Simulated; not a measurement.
# Hf2ZrC3: one candidate of a structure search, part 3 of 3

The task: take a trial cell of Hf2ZrC3 to zero force and stress.

DFT PBE, scalar-relativistic, plane waves, PAW.

**4. Spin check on a coarse mesh**

Contents of input.yaml:

```yaml
crystal:
  lattice:
    - [5.689591553, 0.0, 0.0]
    - [-2.8447957765, 4.9273308221, 0.0]
    - [0.0, 0.0, 3.0830806663]
  atoms:
    - { symbol: Zr, position: [0.0, 0.0, 0.0], spin: 1.0 }
    - { symbol: Hf, position: [0.3333333333, 0.6666666667, 0.0] }
    - { symbol: Hf, position: [0.6666666667, 0.3333333333, 0.0] }
    - { symbol: C, position: [0.5, 0.0, 0.5] }
    - { symbol: C, position: [0.5, 0.5, 0.5] }
    - { symbol: C, position: [0.0, 0.5, 0.5] }
basis:
  ecutwfc: 420
kpoints:
  mp_grid: { grid: [6, 6, 6] }
hamiltonian:
  xc: pbe
scf:
  occupations: { method: gaussian, width: 0.1 }
  lower_state_search: "off"
output:
  forces: true
  stress: true
  eigenvalues: true
  populations: true
magnetization:
  spin_polarized: true
```

The run is started by

```
dft run input.yaml --threads 1 --pin off --max-ram 2560MiB --backend cpu --events-out ev --progress --plain --runs-dir out
```

The program printed (excerpt; [...] marks lines left out):

```text
[...]
SCF converged after 17 iterations
Magnetization: -0.0000 μB (38.0000 up, 38.0000 down)
Absolute magnetization: 0.0000 μB (∫|ρ↑−ρ↓|, with the PAW one-centre terms)
Spin contamination: 0.0000 ħ² per cell (⟨S²⟩ above its minimum at these occupations)
[...]
        0.000000       0.129547       0.000000
        0.000000       0.000000      -0.076852
  P = ⅓ Tr σ = 0.0607 GPa (0.607 kbar)
--- Band table (eV; the first three rows and the last of 56) ---
[...]
--- Löwdin populations: 6 sites ---
  site symbol       q [e]    m [muB]
     0     Zr     11.2731    -0.0000
     1     Hf     25.4318    -0.0000
     2     Hf     25.4318    -0.0000
     3      C      4.5746    -0.0000
     4      C      4.5746    -0.0000
     5      C      4.5746    -0.0000
  spilling = 0.001834 (of n_electrons = 76.000000)
```

It took 55 s on 1 thread of Intel Xeon at 2.50GHz (Skylake/Cascade Lake), shared host; peak memory 0.52 GiB.

Per atom:

```tsv
atom	Löwdin electrons
Zr1	11.27
Hf2	25.43
Hf3	25.43
C4	4.57
C5	4.57
C6	4.57
```

The same cell is solved with trial moments on Zr. The largest site moment that stays is 0.00 μB and the cell's total 0.00 μB. The workflow keeps spin only above 0.25 μB on a site, so the next run goes without spin.

**5. Relaxation on the finer mesh**

The end of the coarse run is made exact in the group found at a tolerance of 0.06 Å and reduced to its primitive cell.

Contents of input.yaml:

```yaml
crystal:
  lattice:
    - [5.689591553, 0.0, 0.0]
    - [-2.8447957765, 4.9273308221, 0.0]
    - [0.0, 0.0, 3.0830806663]
  atoms:
    - { symbol: Zr, position: [0.0, 0.0, 0.0] }
    - { symbol: Hf, position: [0.3333333333, 0.6666666667, 0.0] }
    - { symbol: Hf, position: [0.6666666667, 0.3333333333, 0.0] }
    - { symbol: C, position: [0.5, 0.0, 0.5] }
    - { symbol: C, position: [0.5, 0.5, 0.5] }
    - { symbol: C, position: [0.0, 0.5, 0.5] }
basis:
  ecutwfc: 420
kpoints:
  mp_grid: { grid: [12, 12, 12] }
hamiltonian:
  xc: pbe
scf:
  occupations: { method: gaussian, width: 0.1 }
output:
  forces: true
  stress: true
  eigenvalues: true
relax:
  adjacent_minimum: "off"
  f_tol: 0.01
  max_steps: 80
  cell: { stress_tol: 0.05 }
```

The run is started by

```
dft run input.yaml --threads 1 --pin off --max-ram 2560MiB --backend cpu --events-out ev --progress --plain --runs-dir out
```

The program printed:

```text
Warning: RAYON_NUM_THREADS=1 ignored (pool sized by the plan → 1); use --threads N
[... 10 set-up lines as earlier in the session ...]
Crystal: 6 atoms, lattice volume = 86.433 Å³
Basis set: ecut = 420 eV, 1691 PW (Γ), exchange–correlation on 80×80×48 points (8 copies of the dense FFT grid, shifted against one another)
Bands: 46, of which v1, the nominal top of the filled ones, is band 38 counted from 1 (37 counted from 0)
[... 2 set-up lines as earlier in the session ...]
k-points: 133 of 1728
[... 10 set-up lines as earlier in the session ...]
SCF iter   1: F=—  HF=-36377.424821 eV  |F-HF|=—  |Δ(HF+E_count)|=         —  Δρ=1.12e-2  dr2=1.88e-1  ethr=1.77e-3  ⟨swp⟩=5.0  Hψ=18787  notcnv=0
preconditioner: auto → Kerker (q_TF=auto, 2.670 Å⁻¹)  [metal: Δε(μ)=0.009 eV  Ē_g=15.256 eV  σ=0.100 eV  W_gap=0.05  n_scr=32 (ndim 8)  ℏωp=33.4 eV  f_vac=0.000  D(μ)=3.80/eV (n_scr^D=32)]
SCF iter   2: F=—  HF=-36377.410586 eV  |F-HF|=—  |Δ(HF+E_count)|=   1.42e-2  Δρ=5.91e-3  dr2=5.66e-2  ethr=2.47e-4  ⟨swp⟩=1.0  Hψ=7182  notcnv=0
SCF iter   3: F=—  HF=-36377.405740 eV  |F-HF|=—  |Δ(HF+E_count)|=   4.85e-3  Δρ=8.41e-4  dr2=1.14e-3  ethr=7.45e-5  ⟨swp⟩=2.0  Hψ=6624  notcnv=0  defer=1
SCF iter   4: F=—  HF=-36377.405701 eV  |F-HF|=—  |Δ(HF+E_count)|=   3.91e-5  Δρ=2.14e-4  dr2=2.59e-5  ethr=1.51e-6  ⟨swp⟩=2.0  Hψ=9221  notcnv=0  defer=1
SCF iter   5: F=—  HF=-36377.405661 eV  |F-HF|=—  |Δ(HF+E_count)|=   3.98e-5  Δρ=1.54e-4  dr2=1.27e-5  ethr=3.41e-8  ⟨swp⟩=2.7  Hψ=11289  notcnv=0  defer=1
SCF iter   6: F=—  HF=-36377.405638 eV  |F-HF|=—  |Δ(HF+E_count)|=   2.29e-5  Δρ=5.01e-5  dr2=2.26e-6  ethr=1.67e-8  ⟨swp⟩=2.0  Hψ=9320  notcnv=0  defer=1
SCF iter   7: F=—  HF=-36377.405638 eV  |F-HF|=—  |Δ(HF+E_count)|=   6.25e-8  Δρ=1.21e-5  dr2=1.67e-7  ethr=2.97e-9  ⟨swp⟩=1.8  Hψ=6139  notcnv=0  defer=1
SCF iter   8: F=-36377.405638 eV  HF=-36377.405638 eV  |F-HF|=6.17e-9  |Δ(HF+E_count)|=   1.40e-8  Δρ=2.61e-6  dr2=7.76e-9  ethr=1.32e-10  ⟨swp⟩=8.5  Hψ=24377  notcnv=0
SCF 1 converged in 8 iterations: F = -36377.405638 eV  dr2 = 7.76e-9
relax step   1: F+E_penalty+E_count = -36377.40563776 eV  Δ(F+E_penalty+E_count) = +0.000e0 eV  max|allowed force component| = 1.388e-17 eV/Å  Δτ_max = 0.0000 Å  P = -0.105 GPa  Ω = 86.433 Å³  (8 SCF iters, dr2 threshold 1.00e-7 eV, accepted)
Crystal: 6 atoms, lattice volume = 86.176 Å³
Basis set: ecut = 420 eV, 1715 PW (Γ), exchange–correlation on 80×80×48 points (8 copies of the dense FFT grid, shifted against one another)
[... 2 set-up lines as earlier in the session ...]
iter 1 solved again at ethr=1.71e-6 eV; its pass at ethr=3.10e-3 eV (dr2=1.30e-3 eV) is discarded
SCF iter   1: F=—  HF=-36377.405784 eV  |F-HF|=—  |Δ(HF+E_count)|=         —  Δρ=1.15e-3  dr2=1.41e-3  ethr=1.71e-6  ⟨swp⟩=2.2  Hψ=27263  notcnv=0
preconditioner: auto → Kerker (q_TF=auto, 2.672 Å⁻¹)  [metal: Δε(μ)=0.004 eV  Ē_g=15.275 eV  σ=0.100 eV  W_gap=0.02  n_scr=32 (ndim 8)  ℏωp=33.5 eV  f_vac=0.000  D(μ)=3.21/eV (n_scr^D=32)]
SCF iter   2: F=—  HF=-36377.405562 eV  |F-HF|=—  |Δ(HF+E_count)|=   2.21e-4  Δρ=6.25e-4  dr2=4.32e-4  ethr=1.71e-6  ⟨swp⟩=1.1  Hψ=6135  notcnv=0
SCF iter   3: F=—  HF=-36377.405434 eV  |F-HF|=—  |Δ(HF+E_count)|=   1.28e-4  Δρ=1.16e-4  dr2=2.45e-5  ethr=5.69e-7  ⟨swp⟩=2.1  Hψ=7133  notcnv=0
SCF iter   4: F=—  HF=-36377.405409 eV  |F-HF|=—  |Δ(HF+E_count)|=   2.47e-5  Δρ=4.20e-5  dr2=2.59e-6  ethr=3.23e-8  ⟨swp⟩=2.9  Hψ=10116  notcnv=0
SCF iter   5: F=—  HF=-36377.405409 eV  |F-HF|=—  |Δ(HF+E_count)|=   2.75e-7  Δρ=2.47e-5  dr2=5.19e-7  ethr=3.41e-9  ⟨swp⟩=2.0  Hψ=11155  notcnv=0
SCF iter   6: F=-36377.405408 eV  HF=-36377.405408 eV  |F-HF|=1.82e-9  |Δ(HF+E_count)|=   9.89e-7  Δρ=7.68e-6  dr2=3.40e-8  ethr=3.17e-10  ⟨swp⟩=5.6  Hψ=25314  notcnv=0
SCF 2 converged in 6 iterations: F = -36377.405408 eV  dr2 = 3.40e-8
relax step   2: F+E_penalty+E_count = -36377.40540841 eV  Δ(F+E_penalty+E_count) = +2.294e-4 eV  max|allowed force component| = 1.388e-17 eV/Å  Δτ_max = 0.0000 Å  P = +0.062 GPa  Ω = 86.176 Å³  energy of the carried Pulay correction = +2.834e-4 eV  (6 SCF iters, dr2 threshold 2.41e-7 eV, rejected (line search))
Crystal: 6 atoms, lattice volume = 86.312 Å³
Basis set: ecut = 420 eV, 1703 PW (Γ), exchange–correlation on 80×80×48 points (8 copies of the dense FFT grid, shifted against one another)
iter 1 solved again at ethr=8.11e-7 eV; its pass at ethr=3.10e-3 eV (dr2=6.16e-4 eV) is discarded
SCF iter   1: F=—  HF=-36377.406273 eV  |F-HF|=—  |Δ(HF+E_count)|=         —  Δρ=7.51e-4  dr2=6.44e-4  ethr=8.11e-7  ⟨swp⟩=2.1  Hψ=26737  notcnv=0
preconditioner: auto → Kerker (q_TF=auto, 2.671 Å⁻¹)  [metal: Δε(μ)=0.001 eV  Ē_g=15.268 eV  σ=0.100 eV  W_gap=0.01  n_scr=32 (ndim 8)  ℏωp=33.4 eV  f_vac=0.000  D(μ)=3.10/eV (n_scr^D=26)]
SCF iter   2: F=—  HF=-36377.406179 eV  |F-HF|=—  |Δ(HF+E_count)|=   9.36e-5  Δρ=4.04e-4  dr2=1.92e-4  ethr=8.11e-7  ⟨swp⟩=1.1  Hψ=6131  notcnv=0
SCF iter   3: F=—  HF=-36377.406125 eV  |F-HF|=—  |Δ(HF+E_count)|=   5.39e-5  Δρ=7.29e-5  dr2=9.02e-6  ethr=2.53e-7  ⟨swp⟩=1.9  Hψ=7092  notcnv=0
SCF iter   4: F=—  HF=-36377.406104 eV  |F-HF|=—  |Δ(HF+E_count)|=   2.14e-5  Δρ=2.80e-5  dr2=1.12e-6  ethr=1.19e-8  ⟨swp⟩=2.0  Hψ=9274  notcnv=0
SCF iter   5: F=—  HF=-36377.406104 eV  |F-HF|=—  |Δ(HF+E_count)|=   2.78e-7  Δρ=1.77e-5  dr2=3.10e-7  ethr=1.48e-9  ⟨swp⟩=2.0  Hψ=11166  notcnv=0
SCF iter   6: F=—  HF=-36377.406104 eV  |F-HF|=—  |Δ(HF+E_count)|=   4.28e-7  Δρ=5.01e-6  dr2=1.51e-8  ethr=4.08e-10  ⟨swp⟩=2.0  Hψ=11167  notcnv=0
SCF iter   7: F=—  HF=-36377.406104 eV  |F-HF|=—  |Δ(HF+E_count)|=   5.53e-9  Δρ=1.33e-6  dr2=1.84e-9  ethr=1.99e-11  ⟨swp⟩=2.0  Hψ=9967  notcnv=0
SCF iter   8: F=—  HF=-36377.406104 eV  |F-HF|=—  |Δ(HF+E_count)|=  3.13e-10  Δρ=2.60e-7  dr2=6.52e-11  ethr=2.42e-12  ⟨swp⟩=2.1  Hψ=8116  notcnv=0
SCF iter   9: F=-36377.406104 eV  HF=-36377.406104 eV  |F-HF|=7.28e-12  |Δ(HF+E_count)|=  7.28e-12  Δρ=6.81e-8  dr2=5.04e-12  ethr=1.00e-12  ⟨swp⟩=4.4  Hψ=21626  notcnv=0
SCF 3 converged in 9 iterations: F = -36377.406104 eV  dr2 = 5.04e-12
relax step   3: F+E_penalty+E_count = -36377.40610381 eV  Δ(F+E_penalty+E_count) = -4.660e-4 eV  max|allowed force component| = 3.200e-17 eV/Å  Δτ_max = 0.0000 Å  P = +0.004 GPa  Ω = 86.312 Å³  energy of the carried Pulay correction = +1.403e-4 eV  (9 SCF iters, accepted)
[... 1 set-up line as earlier in the session ...]
iter 1 solved again at ethr=4.78e-8 eV; its pass at ethr=3.10e-3 eV (dr2=3.64e-5 eV) is discarded
SCF iter   1: F=—  HF=-36377.405982 eV  |F-HF|=—  |Δ(HF+E_count)|=         —  Δρ=7.36e-6  dr2=6.17e-9  ethr=4.78e-8  ⟨swp⟩=3.4  Hψ=35948  notcnv=0
eigensolver tolerance schedule: the retry pair's looser diagonalisation over-reported the residual by 5895.59 of it (diagonalisation noise at 0.10 of the residual, at the tolerance the schedule requests for it); recorded, not acted on — ethr = c·dr2/N_el stays at c = 1.0e-1
preconditioner: auto → Kerker (q_TF=auto, 2.671 Å⁻¹)  [metal: Δε(μ)=0.001 eV  Ē_g=15.267 eV  σ=0.100 eV  W_gap=0.01  n_scr=32 (ndim 8)  ℏωp=33.4 eV  f_vac=0.000  D(μ)=3.14/eV (n_scr^D=32)]
SCF iter   2: F=—  HF=-36377.405967 eV  |F-HF|=—  |Δ(HF+E_count)|=   1.50e-5  Δρ=4.12e-6  dr2=2.61e-9  ethr=8.11e-12  ⟨swp⟩=3.1  Hψ=15548  notcnv=0
SCF iter   3: F=—  HF=-36377.405967 eV  |F-HF|=—  |Δ(HF+E_count)|=   8.12e-9  Δρ=2.11e-6  dr2=5.59e-10  ethr=3.44e-12  ⟨swp⟩=2.0  Hψ=9366  notcnv=0
iter 4 did not close the SCF: its close was put off for the readings that it lacked (scf_convergence_deferred on its scf_iter line)
SCF iter   4: F=-36377.405967 eV  HF=-36377.405967 eV  |F-HF|=7.28e-12  |Δ(HF+E_count)|=   2.97e-9  Δρ=1.39e-7  dr2=1.49e-11  ethr=1.00e-12  ⟨swp⟩=2.0  Hψ=9573  notcnv=0
iter 5 did not close the SCF: its close was put off for the readings that it lacked (scf_convergence_deferred on its scf_iter line)
SCF iter   5: F=-36377.405967 eV  HF=-36377.405967 eV  |F-HF|=0.00e0  |Δ(HF+E_count)|=    0.00e0  Δρ=4.17e-8  dr2=5.84e-13  ethr=1.00e-12  ⟨swp⟩=1.0  Hψ=6118  notcnv=0
iter 6 did not close the SCF: its close was put off for the readings that it lacked (scf_convergence_deferred on its scf_iter line)
SCF iter   6: F=-36377.405967 eV  HF=-36377.405967 eV  |F-HF|=0.00e0  |Δ(HF+E_count)|=    0.00e0  Δρ=1.37e-8  dr2=1.62e-13  ethr=1.00e-12  ⟨swp⟩=1.0  Hψ=6118  notcnv=0
iter 7 did not close the SCF: its close was put off for the readings that it lacked (scf_convergence_deferred on its scf_iter line)
SCF iter   7: F=-36377.405967 eV  HF=-36377.405967 eV  |F-HF|=2.91e-11  |Δ(HF+E_count)|=  1.46e-11  Δρ=3.86e-9  dr2=1.40e-14  ethr=1.00e-12  ⟨swp⟩=1.0  Hψ=6118  notcnv=0
SCF iter   8: F=-36377.405967 eV  HF=-36377.405967 eV  |F-HF|=7.28e-12  |Δ(HF+E_count)|=  1.46e-11  Δρ=2.02e-9  dr2=4.01e-15  ethr=1.00e-12  ⟨swp⟩=1.9  Hψ=14985  notcnv=0
SCF 4 converged in 8 iterations: F = -36377.405967 eV  dr2 = 4.01e-15
relax step   4: F+E_penalty+E_count = -36377.40596695 eV  Δ(F+E_penalty+E_count) = +1.369e-4 eV  max|allowed force component| = 3.007e-17 eV/Å  Δτ_max = 0.0000 Å  P = +0.002 GPa  Ω = 86.312 Å³  stress off target by 1.66e-2 GPa  SCF on the basis re-selected at this cell (its energy is not comparable with the rows above)  (8 SCF iters)
basis re-selected at this cell: Δ(F+E_penalty+E_count) = +1.369e-4 eV, ΔP = -0.002 GPa vs the last step (what re-selecting the basis moved, of the pressure what is left beyond the Pulay correction that the steps carried, after the strain that the cell walked since its last selection, with what the two solves' SCF thresholds leave and, on support functions, any second-order correction that the steps lacked; it is no measure of the basis error at this ecutwfc). This SCF's stress stands 1.66e-2 GPa from its target on what of the cell is left free (relax.cell.stress_tol is 5.00e-2 GPa) and its largest allowed force component is 3.01e-17 eV/Å (relax.f_tol is 1.00e-2 eV/Å): within both
SCF converged after 8 iterations
Free energy (F): -36377.405967 eV
Harris-Foulkes:  -36377.405967 eV  (|F-HF|=7.28e-12)
Internal energy: -36377.390286 eV  (E = F + TS)
E sigma→0 (E₀):  -36377.398127 eV
Entropy (-TS):   -0.015681 eV (-2.613 meV/atom)
Fermi energy:    16.026542 eV
--- Per-component energies (eV) ---
  E_band       = -30.721459
  E_kinetic    = 1438.094193
  E_local      = -13074.519696  (includes V_loc(G=0)·N_el)
  E_nonlocal   = -2323.437999
  E_hartree    = 6044.267566
  E_xc         = -905.034470
  E_vxc        = -900.917186  (∫ρ·V_xc dr)
  E_paw        = -17107.745911  (= ΣΔE_a)
  E_vpaw       = 2741.524054  (= ΣTr[D̂ρ^β])
  E_aug_tail   = 0.000040  (compensation charges beyond the density's cutoff)
  E_ewald      = -10449.014010
  E_smearing   = -0.015681  (= −TS)
  E_closure    = 0.000000  (closes the sum)
  Σ components = -36377.405967   (vs F -36377.405967, Δ=0.00e0)
--- Forces (eV/Å), atoms counted from 1 ---
  atom   1  Zr     0.00000000     0.00000000     0.00000000
  atom   2  Hf     0.00000000    -0.00000000    -0.00000000
  atom   3  Hf     0.00000000     0.00000000     0.00000000
  atom   4  C      0.00000000     0.00000000     0.00000000
  atom   5  C      0.00000000     0.00000000     0.00000000
  atom   6  C      0.00000000     0.00000000     0.00000000
  max |Σ_I F_I| component: 5.26e-31 eV/Å
--- Stress (GPa, compression-positive) ---
       -0.004733       0.000000       0.000000
        0.000000      -0.004733       0.000000
        0.000000       0.000000       0.016576
  P = ⅓ Tr σ = 0.0024 GPa (0.024 kbar)
--- Band table (eV; the first three rows and the last of 133) ---
  k-point 0: bands = ["-44.4181", "-44.3957", "-33.8225", "-13.4808", "-13.4808", "-13.2220", "-13.2220", "-12.8409", "-12.7604", "-11.8482", "-11.8482", "-11.3354", "4.0883", "5.5669", "5.5828", "5.5828", "5.6027", "5.6084", "5.6113", "5.6502", "5.6502", "5.6509", "5.6509", "5.6757", "5.6757", "5.7115", "5.7410", "7.5376", "7.5376", "10.3508", "12.4034", "12.4034", "14.1270", "14.5253", "14.5599", "14.5599", "16.3326", "16.3326", "16.9444", "17.0532", "17.0532", "17.3244", "18.4211", "18.4211", "19.7141", "20.2496"]
  k-point 1: bands = ["-44.4159", "-44.3936", "-33.8180", "-13.4738", "-13.4738", "-13.2159", "-13.2159", "-12.8904", "-12.8069", "-11.8434", "-11.8434", "-11.3819", "4.2285", "5.5675", "5.5782", "5.5782", "5.6054", "5.6086", "5.6114", "5.6526", "5.6526", "5.6548", "5.6548", "5.6737", "5.6737", "5.7072", "5.7359", "7.5080", "7.5080", "10.5707", "12.3982", "12.3982", "14.2911", "14.4055", "14.4055", "14.4307", "16.3747", "16.3747", "16.6572", "16.6572", "16.9986", "17.3716", "18.4153", "18.4153", "19.8233", "20.5331"]
  k-point 2: bands = ["-44.4101", "-44.3878", "-33.8056", "-13.4546", "-13.4546", "-13.1995", "-13.1995", "-13.0233", "-12.9320", "-11.8303", "-11.8303", "-11.5071", "4.6243", "5.5644", "5.5644", "5.5693", "5.6090", "5.6116", "5.6160", "5.6606", "5.6606", "5.6634", "5.6634", "5.6709", "5.6709", "5.6975", "5.7230", "7.4230", "7.4230", "11.1947", "12.3527", "12.3527", "13.7229", "14.0581", "14.0581", "15.1421", "16.0328", "16.0328", "16.4931", "16.4931", "17.2795", "17.5047", "18.0954", "18.0954", "20.1668", "21.2365"]
  k-point 132: bands = ["-44.3751", "-44.3751", "-33.7547", "-13.4763", "-13.4763", "-13.3999", "-13.2583", "-13.2583", "-13.0865", "-11.9993", "-11.7818", "-11.7818", "5.4954", "5.5592", "5.5592", "5.5836", "5.5836", "5.5934", "5.5934", "5.6601", "5.6752", "5.6752", "5.7088", "5.7166", "5.7166", "5.7235", "6.8192", "6.9571", "6.9571", "11.8601", "11.8601", "13.2963", "13.5474", "13.5474", "13.7809", "14.3879", "15.2815", "15.3029", "15.3029", "16.6544", "16.6544", "17.8422", "17.8422", "19.7228", "19.7228", "21.2621"]
--- Relaxed structure (3 steps of the walk, 2 accepted, 1 SCFs on fresh bases) ---
  F+E_penalty+E_count = -36377.40596695 eV   max|allowed force component| = 3.007e-17 eV/Å   (the final SCF, on the basis selected at the relaxed cell)
  cell:  # Å, volume = 86.3123 Å³
    - [5.682169183158564, 0.0, 0.0]
    - [-2.841084591579282, 4.92090286121639, 0.0]
    - [0.0, 0.0, 3.086836994903199]
  atoms:
    - { symbol: Zr, position: [-6.66105894859931e-36, -1.5098586647636202e-36, 0.0] }
    - { symbol: Hf, position: [0.33333333333333326, 0.6666666666666666, 0.0] }
    - { symbol: Hf, position: [0.6666666666666667, 0.33333333333333326, 0.0] }
    - { symbol: C, position: [0.5, -1.4080704401728144e-36, 0.5] }
    - { symbol: C, position: [0.5, 0.49999999999999994, 0.5] }
    - { symbol: C, position: [-2.7755575615628914e-17, 0.49999999999999994, 0.5] }
```

Run time: 3.7 min. Hardware: 1 thread of Intel Xeon at 2.50GHz (Skylake/Cascade Lake), shared host; peak memory 0.69 GiB.

Step by step:

| step | E - E(step 1) (eV/cell) | largest force component (eV/Å) | pressure (GPa) | volume (Å³) |
| --- | --- | --- | --- | --- |
| 1 | 0.0000 | 0.0000 | -0.11 | 86.43 |
| 2 | 0.0002 | 0.0000 | 0.06 | 86.18 |
| 3 | -0.0005 | 0.0000 | 0.00 | 86.31 |
| 4 | -0.0003 | 0.0000 | 0.00 | 86.31 |

Step 1 is the start. Step 4 repeats the geometry before it on a plane-wave basis chosen anew for that cell, so its energy need not be comparable with the rows above. Step 2 was tried and not accepted.

|  | before | after | change |
| --- | --- | --- | --- |
| a (Å) | 5.690 | 5.682 | -0.1 % |
| b (Å) | 5.690 | 5.682 | -0.1 % |
| c (Å) | 3.083 | 3.087 | +0.1 % |
| volume (Å³/atom) | 14.41 | 14.39 | -0.1 % |
| shortest distance (Å) | 2.253 | 2.252 | 0.0 % |
| space group (0.01 Å) | P6/mmm | P6/mmm | same |

Forces and stress were held to the start's 24 operations: a distortion of lower symmetry was not tested.

**6. Changed: ecutrho_ratio 9, occupations.method fermi_dirac**

Contents of input.yaml:

```yaml
crystal:
  lattice:
    - [5.6821691832, 0.0, 0.0]
    - [-2.8410845916, 4.9209028612, 0.0]
    - [0.0, 0.0, 3.0868369949]
  atoms:
    - { symbol: Zr, position: [0.0, 0.0, 0.0] }
    - { symbol: Hf, position: [0.3333333333, 0.6666666667, 0.0] }
    - { symbol: Hf, position: [0.6666666667, 0.3333333333, 0.0] }
    - { symbol: C, position: [0.5, 0.0, 0.5] }
    - { symbol: C, position: [0.5, 0.5, 0.5] }
    - { symbol: C, position: [0.0, 0.5, 0.5] }
basis:
  ecutwfc: 420
  ecutrho_ratio: 9
kpoints:
  mp_grid: { grid: [12, 12, 12] }
hamiltonian:
  xc: pbe
scf:
  occupations: { method: fermi_dirac, width: 0.1 }
output:
  forces: true
  eigenvalues: true
  stress: true
```

The run is started by

```
dft run input.yaml --threads 1 --pin off --max-ram 2560MiB --backend cpu --events-out ev --progress --plain --runs-dir out
```

The program printed (excerpt; [...] marks lines left out):

```text
Warning: RAYON_NUM_THREADS=1 ignored (pool sized by the plan → 1); use --threads N
[...]
[... 5 set-up lines as earlier in the session ...]
[...]
Crystal: 6 atoms, lattice volume = 86.312 Å³
[...]
  atom   3  Hf     0.00000000     0.00000000     0.00000000
  atom   4  C      0.00000000    -0.00000000     0.00000000
  atom   5  C      0.00000000    -0.00000000     0.00000000
  atom   6  C     -0.00000000     0.00000000     0.00000000
[...]
--- Stress (GPa, compression-positive) ---
       -0.012688      -0.000000       0.000000
       -0.000000      -0.012688       0.000000
        0.000000       0.000000       0.306795
  P = ⅓ Tr σ = 0.0938 GPa (0.938 kbar)
--- Band table (eV; the first three rows and the last of 133) ---
[...]
```

It took 49 s on 1 thread of Intel Xeon at 2.50GHz (Skylake/Cascade Lake), shared host; peak memory 0.76 GiB.

```tsv
run	ending	energy change	pressure (GPa)	gap (eV)	force (eV/Å)	cycles	time
step 5	converged	0	0.0	0.00	0.00	-	3.7 min
variant	converged	-0.3 meV/atom (σ→0)	0.1	0.00	0.00	8	49 s
```

Changing the numerical grids and smearing leaves the energy as it was (-0.3 meV/atom).

**7. What came out**

This closing draws on all 3 parts. Changes of volume or cell count from the first structure of part 1.

```
                              quantity                                                                       value
symmetry at the end (tolerance 0.05 Å)                                                space group P6/mmm (No. 191)
                     conventional cell  a = 5.682 Å, b = 5.682 Å, c = 3.087 Å, α = 90.00°, β = 90.00°, γ = 120.00°
                                volume                                                               14.39 Å³/atom
              energy over the elements                                                               +0.33 eV/atom
                       gap on the mesh                                                                none (metal)
```

The space group P6/mmm (No. 191) is kept, and the volume per atom shrinks by 1.0 % from the first guess. With a positive formation energy it can't be a ground state. No finished test with a distortion of lower symmetry is shown, so the end may be a saddle point. The runs treat Hf without spin-orbit coupling. Other magnetic orders were not searched.
